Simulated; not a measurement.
**CO on a two-dimensional sheet of GaP of the honeycomb type: bond length against height over the surface**

How does the energy of CO on a two-dimensional sheet of GaP of the honeycomb type (8 atoms of substrate and one adsorbate in a 2 × 2 cell) change over two coordinates at once? A grid of runs gives the map.

Computed with an electronic-structure code (DFT PBE+D3(BJ), scalar-relativistic, plane waves, PAW, unless a step's input says otherwise).

12 further runs of the same task are left out: 12 set aside as unsound or not needed. Runs told in other sessions of the task aren't counted.

**1. The structure to begin with**

Symmetry: P3m1, No. 156, trigonal system. The conventional cell has a = 3.881 Å, b = 3.881 Å, c = 28.000 Å, α = 90.00°, β = 90.00°, γ = 120.00°. Around Ga (site symmetry 3m) lie 3 P at 2.28 Å. P (site symmetry 3m) is surrounded by 3 Ga at 2.28 Å.

As a file:

```cif
data_structure
_symmetry_space_group_name_H-M 'P 1'
_symmetry_Int_Tables_number 1
_cell_length_a 3.8812
_cell_length_b 3.8812
_cell_length_c 28.0000
_cell_angle_alpha 90.000
_cell_angle_beta 90.000
_cell_angle_gamma 120.000
_cell_volume 365.28
loop_
_atom_site_label
_atom_site_type_symbol
_atom_site_fract_x
_atom_site_fract_y
_atom_site_fract_z
_atom_site_occupancy
Ga1 Ga 0.33333 0.66667 0.50709 1
P1 P 0.66667 0.33333 0.49291 1
```

This sheet was relaxed beforehand with the same method; its gap on the mesh is 1.76 eV.

**2. Plan of the scan**

Atoms count from 1 in the order of the input.

CO lies flat over one site of a rigid substrate while its bond length and height are varied.

- distance C9-O10: 8 values from 1.040 to 3.040 Å
- height of the CO axis above the plane of Ga1: 8 values from 0.80 to 3.60 Å

Nothing else is relaxed. Points are written as (first, second).

Of the runs on the grid, 8 are shown in the steps below; the others differ only in the two coordinates.

**3. Grid point (1.309 Å, 3.00 Å)**

The cell repeats along c, and a dipole correction in the vacuum removes the field between the copies.

Input file input.yaml:

```yaml
crystal:
  lattice:
    - [7.7624158061, 0.0, 0.0]
    - [-3.881207903, 6.7224492828, 0.0]
    - [0.0, 0.0, 18.3968054281]
  atoms:
    - { symbol: Ga, position: [0.1666666667, 0.3333333333, 0.2389983112] }
    - { symbol: Ga, position: [0.1666666667, 0.8333333333, 0.2389983112] }
    - { symbol: Ga, position: [0.6666666667, 0.3333333333, 0.2389983112] }
    - { symbol: Ga, position: [0.6666666667, 0.8333333333, 0.2389983112] }
    - { symbol: P, position: [0.3333333333, 0.1666666667, 0.217429054] }
    - { symbol: P, position: [0.3333333333, 0.6666666667, 0.217429054] }
    - { symbol: P, position: [0.8333333333, 0.1666666667, 0.217429054] }
    - { symbol: P, position: [0.8333333333, 0.6666666667, 0.217429054] }
    - { symbol: C, position: [0.4513198261, 0.5486801739, 0.4020701016] }
    - { symbol: O, position: [0.5486801739, 0.4513198261, 0.4020701016] }
basis:
  ecutwfc: 420
kpoints:
  mp_grid: { grid: [6, 6, 1] }
hamiltonian:
  xc: pbe
  pseudopotentials: { kind: paw, paw: { folder: soft_1 } }
  dispersion: d3bj
scf:
  occupations: { method: gaussian, width: 0.05 }
output:
  forces: true
  eigenvalues: true
efield:
  axis: 3
  dipole_correction: true
  ramp_width: 0.04
```

Run with:

```bash
$ dft run input.yaml --threads 1 --pin off --max-ram 3072MiB --backend cpu --events-out ev --progress --plain --runs-dir out
```

The log of the run, shortened:

```text
Warning: RAYON_NUM_THREADS=1 ignored (pool sized by the plan → 1); use --threads N
[...]
Pseudopotentials: kind: paw
Pseudopotential: Ga, paw, valence charge 13, recommended cutoff 420 eV (normal), <dir>
Pseudopotential: P, paw, valence charge 5, recommended cutoff 420 eV (normal), <dir>
Pseudopotential: C, paw, valence charge 4, recommended cutoff 420 eV (normal), <dir>
Pseudopotential: O, paw, valence charge 6, recommended cutoff 420 eV (normal), <dir>
Functional definition: PBE
[...]
Crystal: 10 atoms, lattice volume = 959.990 Å³
Basis set: ecut = 420 eV, 18751 PW (Γ), exchange–correlation on 108×108×250 points (8 copies of the dense FFT grid, shifted against one another)
[...]
E sigma→0 (E₀):  -18971.414556 eV
Fermi energy:    -2.406789 eV
Dipole field:    D = 0.033419 V/Å  (p = 0.177294 e·Å, saw-weighted, corrected)
Work function:   Φ+ = 4.4137 eV   Φ− = 5.0285 eV
Levels:          The Fermi level and band energies are counted from a zero that moves with the ramp; work functions are not
[...]
--- Forces (eV/Å), atoms counted from 1 ---
  atom   1  Ga     0.00713204    -0.06139178    -0.01812610
  atom   2  Ga    -0.06944544     0.04009434     0.01794996
  atom   3  Ga    -0.01778242     0.01026669     0.04171081
  atom   4  Ga     0.05673287     0.02451936    -0.01812610
  atom   5  P     -0.01149359    -0.02090420    -0.03889328
  atom   6  P      0.04688163    -0.02706712     0.01847853
  atom   7  P      0.00621161    -0.00358627     0.00515996
  atom   8  P      0.01235677     0.02040584    -0.03889328
[...]
--- Band table (eV; the first three rows and the last of 13) ---
[...]
```

Run time: 80 s. Hardware: 1 thread of Arm Neoverse V1, shared host; peak memory 1 GiB.

This gives gap on the mesh 1.44 eV; ionisation potential 5.14 eV (top face), 5.75 eV (bottom face); electron affinity 3.69 eV (top face), 4.31 eV (bottom face); dipole along +c 0.177 e·Å per cell.

**4. Grid point (1.885 Å, 0.80 Å)**

input.yaml, as its differences from that of step 3:

```diff
@@ -14,4 +14,4 @@
     - { symbol: P, position: [0.8333333333, 0.6666666667, 0.217429054] }
-    - { symbol: C, position: [0.4513198261, 0.5486801739, 0.4020701016] }
-    - { symbol: O, position: [0.5486801739, 0.4513198261, 0.4020701016] }
+    - { symbol: C, position: [0.4298990621, 0.5701009379, 0.282484122] }
+    - { symbol: O, position: [0.5701009379, 0.4298990621, 0.282484122] }
 basis:
```

Run with:

```bash
$ dft run input.yaml --threads 1 --pin off --max-ram 3072MiB --backend cpu --events-out ev --progress --plain --runs-dir out
```

The log of the run, shortened:

```text
Warning: RAYON_NUM_THREADS=1 ignored (pool sized by the plan → 1); use --threads N
[...]
[... 6 set-up lines as earlier in the session ...]
[...]
  atom   1  Ga    -0.21513369    -0.74431357     0.72289796
  atom   2  Ga    -0.80176295     0.46289806    -0.04064675
  atom   3  Ga    10.67500223    -6.16321541    -6.83436916
  atom   4  Ga     0.53702761     0.55846803     0.72289796
  atom   5  P     -0.35162243    -1.67124620    -0.86406731
  atom   6  P     -1.34957738     0.77917886    -3.18215757
  atom   7  P     -0.17776395     0.10263207    -0.21523958
  atom   8  P      1.27153045     1.14013706    -0.86406731
[...]
--- Band table (eV; the first three rows and the last of 13) ---
[...]
```

It took 86 s on 1 thread of Arm Neoverse V1, shared host; peak memory 1 GiB.

Read from this run: gap on the mesh 0.17 eV (a mesh can miss band crossings, so it may be none); dipole along +c 0.026 e·Å per cell.

**5. Point (1.309 Å, 1.76 Å)**

input.yaml, as its differences from that of step 4:

```diff
@@ -14,4 +14,4 @@
     - { symbol: P, position: [0.8333333333, 0.6666666667, 0.217429054] }
-    - { symbol: C, position: [0.4298990621, 0.5701009379, 0.282484122] }
-    - { symbol: O, position: [0.5701009379, 0.4298990621, 0.282484122] }
+    - { symbol: C, position: [0.4513198261, 0.5486801739, 0.3346670949] }
+    - { symbol: O, position: [0.5486801739, 0.4513198261, 0.3346670949] }
 basis:
```

Run with:

```bash
$ dft run input.yaml --threads 1 --pin off --max-ram 3072MiB --backend cpu --events-out ev --progress --plain --runs-dir out
```

The log of the run, shortened:

```text
[...]
SCF converged after 12 iterations
Free energy (F): -18970.290555 eV
[...]
E sigma→0 (E₀):  -18970.290555 eV
Fermi energy:    -2.801211 eV
Dipole field:    D = 0.029696 V/Å  (p = 0.157546 e·Å, saw-weighted, corrected)
Work function:   Φ+ = 4.8469 eV   Φ− = 5.3932 eV
Levels:          The Fermi level and band energies are counted from a zero that moves with the ramp; work functions are not
[...]
  atom   2  Ga    -0.31986410     0.18467362    -0.14798586
  atom   3  Ga    -0.04086204     0.02359171    -0.07682223
  atom   4  Ga     0.38330340     0.31233969    -0.26893853
  atom   5  P     -0.16995543    -0.67123355    -0.60036982
  atom   6  P     -0.13978862     0.08070700    -0.76433863
  atom   7  P      0.04562010    -0.02633878     0.01644932
  atom   8  P      0.49632759     0.48280250    -0.60036982
[...]
--- Band table (eV; the first three rows and the last of 13) ---
[...]
```

Run time: 86 s. Hardware: 1 thread of Arm Neoverse V1, shared host; peak memory 1 GiB.

From the log: gap on the mesh 0.71 eV; ionisation potential 5.20 eV (top face), 5.75 eV (bottom face); electron affinity 4.49 eV (top face), 5.04 eV (bottom face); dipole along +c 0.158 e·Å per cell.

**6. The run at (1.309 Å, 2.60 Å)**

input.yaml, as its differences from that of step 5:

```diff
@@ -14,4 +14,4 @@
     - { symbol: P, position: [0.8333333333, 0.6666666667, 0.217429054] }
-    - { symbol: C, position: [0.4513198261, 0.5486801739, 0.3346670949] }
-    - { symbol: O, position: [0.5486801739, 0.4513198261, 0.3346670949] }
+    - { symbol: C, position: [0.4513198261, 0.5486801739, 0.3803271962] }
+    - { symbol: O, position: [0.5486801739, 0.4513198261, 0.3803271962] }
 basis:
@@ -29,2 +29,6 @@
   eigenvalues: true
+  write_density: true
+  write_potential: true
+  elf: true
+  volumetric_format: npy
 efield:
```

Run with:

```bash
$ dft run input.yaml --threads 1 --pin off --max-ram 3072MiB --backend cpu --events-out ev --progress --plain --runs-dir out
```

The log of the run:

```text
[... 42 lines left out ...]
SCF 1 converged in 11 iterations: F = -18971.352936 eV  dr2 = 6.91e-8
WARN: The output density's exchange-correlation potential varies sharply where the density is thin. Do not read a vacuum level from v_tot or v_xc, or from such a field of the output density. On a cell that repeats whose density bears no net charge and no dipole along the vacuum's axis use v_es (v_loc + v_h of the components); under efield.dipole_correction with no amplitude use v_es + v_field, which holds any external_charges[].barrier, or the levels of the report's work_function block, which leave it out; under a non-zero efield.amplitude the vacuum is tilted and has no level; on a cell that repeats and bears such a dipole with no correction it is tilted too, and efield.dipole_correction with no amplitude gives each side of its ramp a level where efield: is served; in a cell that repeats whose density bears a net charge (total_charge, or a fill off its count) it is curved and has none; of a slab under crystal.periodic whose density bears no net charge use v_es, which has a level on each side, short of where the two are joined; of another it falls or rises all the way out and has none; of a slab beside external_charges read slab_vacuum_level instead, which it has where they leave it neutral. The grid or the basis barely resolves most such structure, and the values can differ between equally converged runs; as a rule a tighter scf.convergence.dr2_threshold does not remove it. Where the density itself ripples (under the LDA too) a higher basis.ecutwfc lessens it. The files hold the spikes' plane waves up to the density's cutoff. Files: v_tot_of_output_density and the like, and their columns of v_z.tsv (output.write_potential); v_xc_of_output_density and the like, and their columns of v_comp_z.tsv (output.write_potential_components). Measured: with its Gaussian average of σ = 0.25 Å subtracted twice, the exchange-correlation potential is over 0.1 eV at 8 of the grid points where the equally averaged density (valence and model cores) is under 1e-3 e/Å³, and 0.118 eV at the most among them, at an averaged density of 9.9e-4 e/Å³. The input density's (outcome.potential() and, of a run that writes arrays, v_tot and v_xc) is over 0.1 eV, so measured, at 8 points of its own thin density, 0.118 eV at the most. See output.write_potential in the manual, Limitations
SCF converged after 11 iterations
Free energy (F): -18971.352936 eV
Harris-Foulkes:  -18971.352936 eV  (|F-HF|=4.76e-8)
Internal energy: -18971.352936 eV  (E = F + TS)
E sigma→0 (E₀):  -18971.352936 eV
Fermi energy:    -2.508993 eV
Dipole field:    D = 0.030465 V/Å  (p = 0.161622 e·Å, saw-weighted, corrected)
Work function:   Φ+ = 4.5425 eV   Φ− = 5.1030 eV
Levels:          The Fermi level and band energies are counted from a zero that moves with the ramp; work functions are not
--- Per-component energies (eV) ---
  E_band       = -1065.232588
  E_kinetic    = 951.057836
  E_local      = -32154.800218  (includes V_loc(G=0)·N_el)
  E_nonlocal   = -167.422857
  E_hartree    = 16301.872332
  E_xc         = -653.566999
  E_vxc        = -603.033927  (∫ρ·V_xc dr)
  E_paw        = -10453.397437  (= ΣΔE_a)
  E_vpaw       = -1696.982491  (= ΣTr[D̂ρ^β])
  E_aug_tail   = -0.000090  (compensation charges beyond the density's cutoff)
  E_efield     = 0.002462  (sawtooth field / dipole correction)
  E_vefield    = 2.206515  (∫n·V_field dr)
  E_ewald      = 7206.126547
  E_disp       = -1.224513  (pairwise vdW)
  E_smearing   = -0.000000  (= −TS)
  E_closure    = 0.000000  (closes the sum)
  Σ components = -18971.352936   (vs F -18971.352936, Δ=0.00e0)
--- Forces (eV/Å), atoms counted from 1 ---
  atom   1  Ga     0.00545181    -0.11596724    -0.06002097
  atom   2  Ga    -0.12137472     0.07007573     0.00807062
  atom   3  Ga    -0.02949873     0.01703110     0.03795473
  atom   4  Ga     0.10315648     0.05326222    -0.06002097
  atom   5  P     -0.02657368    -0.07875527    -0.10862035
  atom   6  P      0.06147315    -0.03549154    -0.04519774
  atom   7  P      0.01199796    -0.00692702     0.00926532
  atom   8  P      0.05491723     0.06239111    -0.10862035
  atom   9  C      8.75495453    -5.05467536     0.21751513
  atom  10  O     -8.81455798     5.08908742     0.10957899
  max |Σ_I F_I| component: 9.56e-5 eV/Å
--- Band table (eV; the first three rows and the last of 13) ---
  k-point 0: bands = ["-24.7318", "-17.6843", "-17.6548", "-17.6483", "-17.6482", "-17.5684", "-17.5632", "-17.5574", "-17.5552", "-17.5467", "-17.5315", "-17.5218", "-17.5211", "-17.5112", "-17.5084", "-17.4988", "-17.4914", "-17.4802", "-17.4625", "-17.4532", "-17.4489", "-14.2018", "-12.5793", "-12.4782", "-12.4520", "-12.0913", "-9.4343", "-9.3700", "-9.3177", "-8.3274", "-8.3002", "-7.2890", "-5.2334", "-5.0806", "-5.0663", "-5.0498", "-3.6639", "-3.6070", "-3.6012", "-3.5708", "-3.5337", "-1.8500", "-1.5170", "-1.3892", "-1.0521", "-0.8996", "-0.7601", "-0.4084", "-0.2623", "-0.2109", "1.0424"]
  k-point 1: bands = ["-24.7318", "-17.6804", "-17.6538", "-17.6458", "-17.6448", "-17.5696", "-17.5651", "-17.5576", "-17.5560", "-17.5454", "-17.5324", "-17.5227", "-17.5215", "-17.5108", "-17.5080", "-17.4987", "-17.4924", "-17.4795", "-17.4642", "-17.4550", "-17.4515", "-14.1303", "-12.7206", "-12.5414", "-12.4865", "-12.0963", "-9.3109", "-9.2270", "-9.0361", "-8.3292", "-8.2872", "-7.2860", "-5.3863", "-5.3787", "-5.2098", "-4.9936", "-4.2757", "-3.7964", "-3.7404", "-3.6056", "-3.5517", "-1.7806", "-1.4797", "-0.8900", "-0.8088", "-0.6399", "-0.5667", "-0.1068", "-0.0356", "0.0566", "1.1161"]
  k-point 2: bands = ["-24.7317", "-17.6711", "-17.6546", "-17.6385", "-17.6371", "-17.5725", "-17.5699", "-17.5591", "-17.5580", "-17.5413", "-17.5343", "-17.5242", "-17.5226", "-17.5100", "-17.5070", "-17.4984", "-17.4949", "-17.4770", "-17.4680", "-17.4590", "-17.4573", "-13.9189", "-13.1430", "-12.5831", "-12.5196", "-12.1011", "-9.0699", "-8.9894", "-8.4672", "-8.3138", "-8.0258", "-7.2798", "-5.9510", "-5.9272", "-5.7423", "-4.8135", "-4.7813", "-4.1731", "-4.0765", "-3.6292", "-3.5639", "-1.6851", "-1.4327", "-0.6332", "-0.3896", "-0.3640", "-0.1882", "0.4449", "1.0117", "1.0324", "1.2342"]
  k-point 12: bands = ["-24.7317", "-17.6697", "-17.6475", "-17.6393", "-17.6318", "-17.5760", "-17.5679", "-17.5622", "-17.5525", "-17.5505", "-17.5356", "-17.5257", "-17.5184", "-17.5102", "-17.5077", "-17.4941", "-17.4921", "-17.4826", "-17.4739", "-17.4622", "-17.4547", "-13.6164", "-13.5414", "-12.5899", "-12.5182", "-12.1319", "-8.8987", "-8.8798", "-8.3753", "-8.3207", "-7.3633", "-6.9735", "-6.9004", "-6.2081", "-6.1814", "-4.6665", "-4.4947", "-4.4939", "-4.4193", "-3.5885", "-3.5605", "-1.7067", "-1.4420", "-0.4008", "-0.3874", "-0.1795", "-0.1128", "0.8192", "1.0463", "2.1160", "2.1358"]
```

It took 87 s on 1 thread of Arm Neoverse V1, shared host; peak memory 1 GiB.

This gives gap on the mesh 1.32 eV; ionisation potential 5.20 eV (top face), 5.76 eV (bottom face); electron affinity 3.88 eV (top face), 4.44 eV (bottom face); dipole along +c 0.162 e·Å per cell.

Plane-averaged electrostatic potential energy of an electron across the slab, counted from the valence-band top:

z (Å), V (eV) and a bar:
```
     0.00       5.76 ##############################
     0.29       5.76 ##############################
     0.59       5.76 ##############################
     0.88       5.76 ##############################
     1.18       5.75 ##############################
     1.47       5.73 ##############################
     1.77       5.68 ##############################
     2.06       5.58 ##############################
     2.35       5.34 #############################
     2.65       4.78 ############################
     2.94       3.54 #########################
     3.24       0.73 ###################
     3.53      -4.56 #######
     3.83      -7.80 
     4.12      -6.64 ###
     4.42      -3.74 #########
     4.71      -1.28 ##############
     5.00      -0.22 #################
     5.30       1.72 #####################
     5.59       3.49 #########################
     5.89       4.20 ###########################
     6.18       4.34 ###########################
     6.48       3.60 #########################
     6.77       2.45 #######################
     7.06       2.17 ######################
     7.36       3.08 ########################
     7.65       4.43 ###########################
     7.95       4.95 ############################
     8.24       5.11 #############################
     8.54       5.17 #############################
     8.83       5.19 #############################
     9.12       5.20 #############################
     9.42       5.20 #############################
     9.71       5.20 #############################
    10.01       5.20 #############################
    10.30       5.20 #############################
    10.60       5.20 #############################
    10.89       5.20 #############################
    11.19       5.20 #############################
    11.48       5.20 #############################
    11.77       5.20 #############################
    12.07       5.20 #############################
    12.36       5.20 #############################
    12.66       5.20 #############################
    12.95       5.20 #############################
```

Axes a, b and c in the maps are those of this run's conventional cell (a, b, c = 13.445, 7.762, 18.397 Å).

Density in a lattice plane of the grid's cell (edges 13.44 and 18.40 Å, at 0.000 of the third edge), which holds Ga and P and C and O.

Values in e/Å³, 12 rows by 8 columns:
```
0.00 0.00 0.00 0.00 0.00 0.00 0.00 0.00
0.00 0.00 0.00 0.00 0.00 0.00 0.00 0.00
0.00 0.00 0.00 0.00 0.00 0.00 0.00 0.00
0.00 0.00 0.00 0.00 0.00 0.00 0.00 0.00
0.00 0.00 0.00 0.00 0.00 0.00 0.00 0.00
0.00 0.00 0.00 0.00 0.00 0.00 0.00 0.00
0.00 0.00 0.00 0.12 0.66 0.08 0.00 0.00
0.00 0.02 0.02 0.09 0.33 0.07 0.02 0.02
0.03 2.73 0.49 0.56 0.03 2.68 0.49 0.56
0.01 0.07 0.14 0.33 0.01 0.07 0.15 0.33
0.00 0.00 0.00 0.00 0.00 0.00 0.00 0.00
0.00 0.00 0.00 0.00 0.00 0.00 0.00 0.00
```
Columns run along the first of these edges and rows up along the second, over one cell in 8 and 12 even steps from the bottom left corner. Atoms in the plane (fractional): Ga at (0.17, 0.24), Ga at (0.67, 0.24), P at (0.33, 0.22), P at (0.83, 0.22), C at (0.45, 0.38), O at (0.55, 0.38).

ELF in the same plane.

Ten even steps from ' ' (0.00) to '@' (0.98):
```
                                    
                                    
                                    
                                    
                                    
                                    
                                    
                                    
                                    
              ..                    
            **%%**::==::            
            ##@@**####%%..          
      ..      @@####%%**    ..::..  
  ..--::--++==::      ..::--++**==..
  ..::  ::%%++##::  ..::  ::%%++##::
  ..::..--%%..##::  ..::..--%%..##::
      ..::##@@##..      ..::%%@@##..
          --++--            --++--  
                                    
                                    
```
Columns run along the first of these edges and rows up along the second, over one cell in 18 and 20 even steps from the bottom left corner. Atoms in the plane (fractional): Ga at (0.17, 0.24), Ga at (0.67, 0.24), P at (0.33, 0.22), P at (0.83, 0.22), C at (0.45, 0.38), O at (0.55, 0.38).

Both are smooth fields of the valence electrons: close to the nuclei they are not physical.

Maxima of ELF outside the ion cores: 0.98 beside C, off the lines to its neighbours, 0.8 Å from C; 0.93 beside P, off the lines to its neighbours, 1.0 Å from P; 0.89 on the P–Ga line, 0.9 Å from P.

**7. Grid point (1.571 Å, 2.08 Å)**

input.yaml, as its differences from that of step 6:

```diff
@@ -14,4 +14,4 @@
     - { symbol: P, position: [0.8333333333, 0.6666666667, 0.217429054] }
-    - { symbol: C, position: [0.4513198261, 0.5486801739, 0.3803271962] }
-    - { symbol: O, position: [0.5486801739, 0.4513198261, 0.3803271962] }
+    - { symbol: C, position: [0.4415763536, 0.5584236464, 0.3520614192] }
+    - { symbol: O, position: [0.5584236464, 0.4415763536, 0.3520614192] }
 basis:
@@ -29,6 +29,2 @@
   eigenvalues: true
-  write_density: true
-  write_potential: true
-  elf: true
-  volumetric_format: npy
 efield:
```

Run with:

```bash
$ dft run input.yaml --threads 1 --pin off --max-ram 3072MiB --backend cpu --events-out ev --progress --plain --runs-dir out
```

The log of the run, shortened:

```text
Warning: RAYON_NUM_THREADS=1 ignored (pool sized by the plan → 1); use --threads N
[...]
[... 6 set-up lines as earlier in the session ...]
[...]
  atom   1  Ga     0.12396352    -0.41095555    -0.04565482
  atom   2  Ga    -0.44802324     0.25866634    -0.05741489
  atom   3  Ga    -0.34605940     0.19979749     0.45800613
  atom   4  Ga     0.41787970     0.09812222    -0.04565482
  atom   5  P     -0.12136739    -0.43956846    -0.42861289
  atom   6  P      0.19330617    -0.11160537    -0.12855708
  atom   7  P      0.04027440    -0.02325244     0.01713915
  atom   8  P      0.31999376     0.32489147    -0.42861289
[...]
--- Band table (eV; the first three rows and the last of 13) ---
[...]
```

Run time: 82 s. Hardware: 1 thread of Arm Neoverse V1, shared host; peak memory 1 GiB.

This gives gap on the mesh 0.57 eV (a mesh can miss band crossings, so it may be none).

(Part 1 of 2 ends here.)
